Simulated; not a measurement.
Predict the output of the script below (unnamed code through its Python package).

`opt.py`:
```python
'''Minimum-energy structure of C3H8BCl.'''

from dataclasses import dataclass
import itertools

import dft
from ase.data import atomic_numbers, covalent_radii
import numpy as np


@dataclass
class RunConfig:
    basis_set: str = 'def2-SVP'
    xc: str = 'pbe0'


cfg = RunConfig()

geometry = (
    dft.Crystal.molecule()
    .atom('C', (-1.2193, -0.5637, 0.3446))
    .atom('C', (0.0818, 0.1972, 0.3701))
    .atom('C', (1.1849, -0.7632, -0.0081))
    .atom('B', (0.1942, 1.4937, -0.5997))
    .atom('Cl', (-1.2882, 1.9316, -1.7199))
    .atom('H', (-2.0825, 0.1904, 0.6327))
    .atom('H', (-1.4537, -0.9081, -0.6818))
    .atom('H', (-1.2273, -1.3537, 1.0392))
    .atom('H', (0.2595, 0.5794, 1.4499))
    .atom('H', (2.2048, -0.2542, 0.1089))
    .atom('H', (1.0818, -1.1471, -1.0096))
    .atom('H', (1.2425, -1.62, 0.7219))
    .atom('H', (1.0419, 2.1829, -0.6334))
)

calc = geometry.calculation().basis(gaussian=cfg.basis_set).functional(cfg.xc)
symbols = [site.symbol for site in geometry.cartesian_sites]
start = np.array([site.position_ang for site in geometry.cartesian_sites], dtype=float)
def progress(event):
    if event['event'] == 'relax_step':
        row = event['data']
        print(f'step {row["step"]:3d}  E = {row["lagrangian_ev"]:.6f} eV  largest force component {row["allowed_force_max_ev_ang"]:.4f} eV/A')


data = calc.relax(force_tolerance=0.01, max_steps=100).session().plan().execute(on_event=progress).report
end = np.array(data['positions_ang'])

print('reference energy %16.6f eV' % data['reference_energy_ev'])
print('total energy     %16.6f eV' % data['free_energy_ev'])
print('occupied orbitals outside the frozen core (up, down):', data['n_occupied'], ' frozen:', data['n_frozen'], ' virtual:', data['n_virtual'])

# pairs closer than 1.2 times the sum of covalent radii, before or after
radius = [covalent_radii[atomic_numbers[s]] for s in symbols]
span = lambda where, i, j: np.linalg.norm(where[i] - where[j])
bonded = [(i, j) for i, j in itertools.combinations(range(len(symbols)), 2) if min(span(start, i, j), span(end, i, j)) < 1.2 * (radius[i] + radius[j])]
print('pair        before    after (A)')
for i, j in bonded:
    print(f'{symbols[i]}{i}-{symbols[j]}{j}'.ljust(10), f'{span(start, i, j):8.4f} {span(end, i, j):8.4f}')
for first, second in list(itertools.combinations(bonded, 2)):
    shared = set(first) & set(second)
    if shared and symbols[(j := shared.pop())] != 'H':
        i, k = sorted((set(first) | set(second)) - {j})
        u, v = end[i] - end[j], end[k] - end[j]
        angle = np.degrees(np.arccos(np.clip(u @ v / np.linalg.norm(u) / np.linalg.norm(v), -1, 1)))
        print(f'final angle {symbols[i]}{i}-{symbols[j]}{j}-{symbols[k]}{k}: {angle:.2f} deg')
```

```console
$ python opt.py
step   1  E = -16425.088828 eV  largest force component 4.9233 eV/A
step   2  E = -16425.706918 eV  largest force component 1.2970 eV/A
step   3  E = -16425.772282 eV  largest force component 1.3541 eV/A
step   4  E = -16425.831695 eV  largest force component 0.5567 eV/A
step   5  E = -16425.854318 eV  largest force component 0.1507 eV/A
step   6  E = -16425.854802 eV  largest force component 0.1315 eV/A
step   7  E = -16425.856499 eV  largest force component 0.0263 eV/A
step   8  E = -16425.856893 eV  largest force component 0.0556 eV/A
step   9  E = -16425.802754 eV  largest force component 0.7844 eV/A
step  10  E = -16425.858178 eV  largest force component 0.0304 eV/A
step  11  E = -16425.859146 eV  largest force component 0.0815 eV/A
step  12  E = -16425.858252 eV  largest force component 0.1534 eV/A
step  13  E = -16425.859640 eV  largest force component 0.0209 eV/A
step  14  E = -16425.859925 eV  largest force component 0.0177 eV/A
step  15  E = -16425.860009 eV  largest force component 0.0084 eV/A
reference energy    -16425.860035 eV
total energy        -16425.860035 eV
occupied orbitals outside the frozen core (up, down): [24, 24]  frozen: 0  virtual: [90, 90]
pair        before    after (A)
C0-C1        1.5075   1.5253
C0-H5        1.1819   1.0999
C0-H6        1.1077   1.1023
C0-H7        1.0520   1.1016
C1-C2        1.5107   1.5326
C1-B3        1.6230   1.5640
C1-H8        1.1591   1.1167
C2-H9        1.1458   1.1006
C2-H10       1.0775   1.1023
C2-H11       1.1271   1.1018
B3-Cl4       1.9090   1.7562
B3-H12       1.0930   1.2086
final angle C1-C0-H5: 111.86 deg
final angle C1-C0-H6: 110.90 deg
final angle C1-C0-H7: 111.30 deg
final angle C0-C1-C2: 112.61 deg
final angle C0-C1-B3: 116.88 deg
final angle C0-C1-H8: 108.06 deg
final angle H5-C0-H6: 107.11 deg
final angle H5-C0-H7: 108.07 deg
final angle H6-C0-H7: 107.38 deg
final angle C2-C1-B3: 112.04 deg
final angle C2-C1-H8: 106.51 deg
final angle C1-C2-H9: 111.98 deg
final angle C1-C2-H10: 110.99 deg
final angle C1-C2-H11: 111.23 deg
final angle B3-C1-H8: 99.28 deg
final angle C1-B3-Cl4: 122.49 deg
final angle C1-B3-H12: 121.66 deg
final angle H9-C2-H10: 107.45 deg
final angle H9-C2-H11: 107.84 deg
final angle H10-C2-H11: 107.12 deg
final angle Cl4-B3-H12: 115.77 deg
```

These settings explore the input space; basis and method may be short of convergence. The end point is the stationary point reached from this start; no frequency run checks that it is a minimum, and the basis set is modest. Wall time of the script: 99 s on 1 thread of Arm Neoverse V1, with other jobs on the host, peak memory 0.34 GiB.

(Lines on the test bed's own set-up are left out of the output.)
